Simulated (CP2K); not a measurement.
**NBrO (nitrosyl bromide) at HF/STO-3G**

Aim: the energy change on altering one bond length of NBrO (nitrosyl bromide) at HF/STO-3G, from 2 runs. 

Program for the calculation: CP2K 2026.2.

5 further runs of the same task are left out: 4 that didn't finish, 1 set aside as unsound or not needed.

## 1. Starting point

The species is NBrO (3 atoms), meant as a singlet with charge 0. As SMILES, `O=NBr`. The coordinates come from a PBE0-D4/def2-TZVP relaxation.

Bond lengths: O1–N2 1.126 Å, N2–Br3 2.117 Å. Angles: O1–N2–Br3 114.9°.

## 2. The energy at HF/STO-3G

calc.inp

```
&GLOBAL
 PROJECT_NAME calc
 RUN_TYPE ENERGY
 PRINT_LEVEL MEDIUM
&END

&FORCE_EVAL
 METHOD QS
 &DFT
  BASIS_SET_FILE_NAME ./sto_3g.basis
  POTENTIAL_FILE_NAME POTENTIAL
  CHARGE 0
  MULTIPLICITY 1
  &QS
   METHOD GAPW
   EPS_DEFAULT 1.0E-10
  &END
  &MGRID
   CUTOFF 280
   REL_CUTOFF 50
   NGRIDS 4
  &END
  &POISSON
   PERIODIC NONE
   POISSON_SOLVER MULTIPOLE
  &END
  &SCF
   SCF_GUESS ATOMIC
   EPS_SCF 1.0E-07
   MAX_SCF 150
   ADDED_MOS 3
   &DIAGONALIZATION
    ALGORITHM STANDARD
   &END
   &MIXING
    METHOD DIRECT_P_MIXING
    ALPHA 0.4
   &END
  &END
  &XC
   &XC_FUNCTIONAL NONE
   &END
   &HF
    FRACTION 1
    &SCREENING
     EPS_SCHWARZ 1.0E-10
     SCREEN_ON_INITIAL_P F
    &END
    &INTERACTION_POTENTIAL
     POTENTIAL_TYPE COULOMB
    &END
    &MEMORY
     MAX_MEMORY 1050
    &END
   &END
  &END
  &PRINT
   &MOMENTS
    PERIODIC F
    REFERENCE COM
    MAX_MOMENT 1
   &END
   &MO ON
    ENERGIES T
    OCCUPATION_NUMBERS T
    NDIGITS 6
    &EACH
     QS_SCF 0
    &END
    ADD_LAST NUMERIC
   &END
   &LOWDIN ON
   &END
   &HIRSHFELD OFF
   &END
  &END
 &END
 &SUBSYS
  &CELL
   ABC [angstrom] 8.8 8.9 7.8
   PERIODIC NONE
  &END
  &COORD
   SCALED T
   O    0.60446705   0.39156854   0.55154615
   N    0.49233977   0.39272809   0.48212821
   Br   0.39553295   0.60843146   0.44845385
  &END
  &KIND O
   BASIS_SET STO-3G
   POTENTIAL ALL
   LEBEDEV_GRID 194
   RADIAL_GRID 100
  &END
  &KIND N
   BASIS_SET STO-3G
   POTENTIAL ALL
   LEBEDEV_GRID 194
   RADIAL_GRID 100
  &END
  &KIND Br
   BASIS_SET STO-3G
   POTENTIAL ALL
   LEBEDEV_GRID 194
   RADIAL_GRID 100
  &END
 &END
&END
```

Started as:

```
OMP_NUM_THREADS=1 cp2k.psmp calc.inp > calc.out
```

The program printed:

```text
CP2K| version string:                                       CP2K version 2026.2
[...]
 GLOBAL| Method name                                                        CP2K
[...]
 GLOBAL| Run type                                                         ENERGY
[...]
 DFT| Spin restricted Kohn-Sham (RKS) calculation                            RKS
 DFT| Multiplicity                                                             1
[...]
 DFT| Charge                                                                   0
[...]
 QS| Method:                                                                GAPW
[...]
 QS| Density cutoff [a.u.]:                                                140.0
[...]
 QS| Relative density cutoff [a.u.]:                                        25.0
[...]
                             - Atoms:                                          3
[...]
                             - Spherical basis functions:                     28
[...]
 Number of electrons:                                                         50
[...]
     1 P_Mix/Diag. 0.40E+00    0.8     0.62304676     -2672.1903351315 -2.67E+03
[...]
    23 DIIS/Diag.  0.12E-06    0.1     0.00000005     -2672.1411763827 -1.36E-12
  *** SCF run converged in    23 steps ***
[...]
  Overlap energy of the core charge distribution:               0.00000060866995
  Self energy of the core charge distribution:               -811.84193681705472
  Core Hamiltonian energy:                                  -2056.52837710352469
  Hartree energy:                                              72.01736842108994
  Exchange-correlation energy:                                  0.00000000000000
  Hartree-Fock Exchange energy:                              -105.38503772252588
[...]
                     Mulliken Population Analysis
 #  Atom  Element  Kind  Atomic population                           Net charge
       1     O        1          8.018936                             -0.018936
       2     N        2          6.860378                              0.139622
       3     Br       3         35.120686                             -0.120686
 # Total charge                             50.000000                  0.000000
[...]
  Dipole moment [Debye]
    X=  0.1064074E+01 Y= -0.1218414E+01 Z=  0.4553237E+00  Total=      1.6805073
 ENERGY| Total FORCE_EVAL ( QS ) energy [hartree]          -2672.141176382658159
[...]
```

It took 3.9 s on 1 thread of Arm Neoverse V2, shared host; peak memory 0.36 GiB.

## 3. The distorted shape, same level

mol.inp

```
&GLOBAL
 PROJECT mol
 RUN_TYPE ENERGY
 PRINT_LEVEL MEDIUM
&END GLOBAL

&FORCE_EVAL
 METHOD QUICKSTEP
 &DFT
  BASIS_SET_FILE_NAME ./sto_3g.basis
  POTENTIAL_FILE_NAME POTENTIAL
  CHARGE 0
  MULTIPLICITY 1
  &QS
   METHOD GAPW
   EPS_DEFAULT 1.0E-10
  &END QS
  ! plane-wave cutoff in Ry
  &MGRID
   CUTOFF 280
   REL_CUTOFF 50
   NGRIDS 4
  &END MGRID
  ! cluster boundary conditions
  &POISSON
   PERIODIC NONE
   POISSON_SOLVER MULTIPOLE
  &END POISSON
  &SCF
   SCF_GUESS ATOMIC
   EPS_SCF 1.0E-07
   MAX_SCF 80
   ADDED_MOS 3
   &DIAGONALIZATION
    ALGORITHM STANDARD
   &END DIAGONALIZATION
   &MIXING
    METHOD DIRECT_P_MIXING
    ALPHA 0.4
   &END MIXING
  &END SCF
  &XC
   &XC_FUNCTIONAL NONE
   &END XC_FUNCTIONAL
   &HF
    FRACTION 1
    &SCREENING
     EPS_SCHWARZ 1.0E-10
     SCREEN_ON_INITIAL_P F
    &END SCREENING
    &INTERACTION_POTENTIAL
     POTENTIAL_TYPE COULOMB
    &END INTERACTION_POTENTIAL
    &MEMORY
     MAX_MEMORY 1050
    &END MEMORY
   &END HF
  &END XC
  ! extra output
  &PRINT
   &MOMENTS
    PERIODIC F
    REFERENCE COM
    MAX_MOMENT 1
   &END MOMENTS
   &MO ON
    ENERGIES T
    OCCUPATION_NUMBERS T
    NDIGITS 6
    &EACH
     QS_SCF 0
    &END EACH
    ADD_LAST NUMERIC
   &END MO
   &LOWDIN ON
   &END LOWDIN
   &HIRSHFELD OFF
   &END HIRSHFELD
   &MO_MOLDEN ON
    NDIGITS 8
   &END MO_MOLDEN
  &END PRINT
 &END DFT
 &SUBSYS
  ! vacuum box
  &CELL
   ABC [angstrom] 9.3 9.9 7.9
   PERIODIC NONE
  &END CELL
  &COORD
   O      1.367741    -1.606704     0.579863
   N      0.381021    -1.596384     0.038403
   Br    -0.896840     1.283280    -0.355590
  &END COORD
  &TOPOLOGY
   &CENTER_COORDINATES
   &END CENTER_COORDINATES
  &END TOPOLOGY
  &KIND O
   BASIS_SET STO-3G
   POTENTIAL ALL
   LEBEDEV_GRID 194
   RADIAL_GRID 100
  &END KIND
  &KIND N
   BASIS_SET STO-3G
   POTENTIAL ALL
   LEBEDEV_GRID 194
   RADIAL_GRID 100
  &END KIND
  &KIND Br
   BASIS_SET STO-3G
   POTENTIAL ALL
   LEBEDEV_GRID 194
   RADIAL_GRID 100
  &END KIND
 &END SUBSYS
&END FORCE_EVAL
```

Started as:

```
OMP_NUM_THREADS=1 cp2k.psmp -i mol.inp -o mol.out
```

The program printed:

```text
CP2K| version string:                                       CP2K version 2026.2
[...]
 GLOBAL| Method name                                                        CP2K
[...]
 GLOBAL| Run type                                                         ENERGY
[...]
 DFT| Spin restricted Kohn-Sham (RKS) calculation                            RKS
 DFT| Multiplicity                                                             1
[...]
 DFT| Charge                                                                   0
[...]
 QS| Method:                                                                GAPW
[...]
 QS| Density cutoff [a.u.]:                                                140.0
[...]
 QS| Relative density cutoff [a.u.]:                                        25.0
[...]
                             - Atoms:                                          3
[...]
                             - Spherical basis functions:                     28
[...]
 Number of electrons:                                                         50
[...]
     1 P_Mix/Diag. 0.40E+00    0.8     0.77101413     -2672.0479815379 -2.67E+03
[...]
    28 DIIS/Diag.  0.17E-06    0.1     0.00000007     -2672.0086728729  1.36E-12
  *** SCF run converged in    28 steps ***
[...]
  Overlap energy of the core charge distribution:               0.00000060840329
  Self energy of the core charge distribution:               -811.84193681705472
  Core Hamiltonian energy:                                  -2056.83585772116385
  Hartree energy:                                              72.13603553171848
  Exchange-correlation energy:                                  0.00000000000000
  Hartree-Fock Exchange energy:                              -105.25454759099603
[...]
                     Mulliken Population Analysis
 #  Atom  Element  Kind  Atomic population                           Net charge
       1     O        1          7.942772                              0.057228
       2     N        2          6.740615                              0.259385
       3     Br       3         35.316612                             -0.316612
 # Total charge                             50.000000                 -0.000000
[...]
  Dipole moment [Debye]
    X=  0.2744708E+01 Y= -0.4387875E+01 Z=  0.1040438E+01  Total=      5.2791463
 ENERGY| Total FORCE_EVAL ( QS ) energy [hartree]          -2672.008672872856550
[...]
```

Run time: 4.8 s. Hardware: 1 thread of Arm Neoverse V2, shared host; peak memory 0.4 GiB.

## 4. What came out

At HF/STO-3G:

| quantity | value |
| --- | --- |
| first shape: total energy | -2672.14118 Eh |
| first shape: dipole moment | 1.68 D |
| first shape: HOMO energy | -7.95 eV |
| first shape: LUMO energy | 4.77 eV |
| first shape: HOMO–LUMO gap | 12.72 eV |
| distorted shape: total energy | -2672.00867 Eh |
| distorted shape: dipole moment | 5.28 D |
| distorted shape: HOMO energy | -5.17 eV |
| distorted shape: LUMO energy | 0.40 eV |
| distorted shape: HOMO–LUMO gap | 5.57 eV |
| energy change with the N2–Br3 bond stretched from 2.117 to 3.175 Å | 3.606 eV |

What this shows: One bond (distorted shape) is far stretched, which a spin-restricted single reference describes badly; a broken-symmetry solution may lie lower. With the N2–Br3 bond stretched from 2.117 to 3.175 Å the energy rises by 3.61 eV (348 kJ/mol). The first shape isn't relaxed at this level, so the change isn't measured from a minimum. A restricted reference can't describe the breaking bond well at this length. The minimal basis adds a large error of its own.
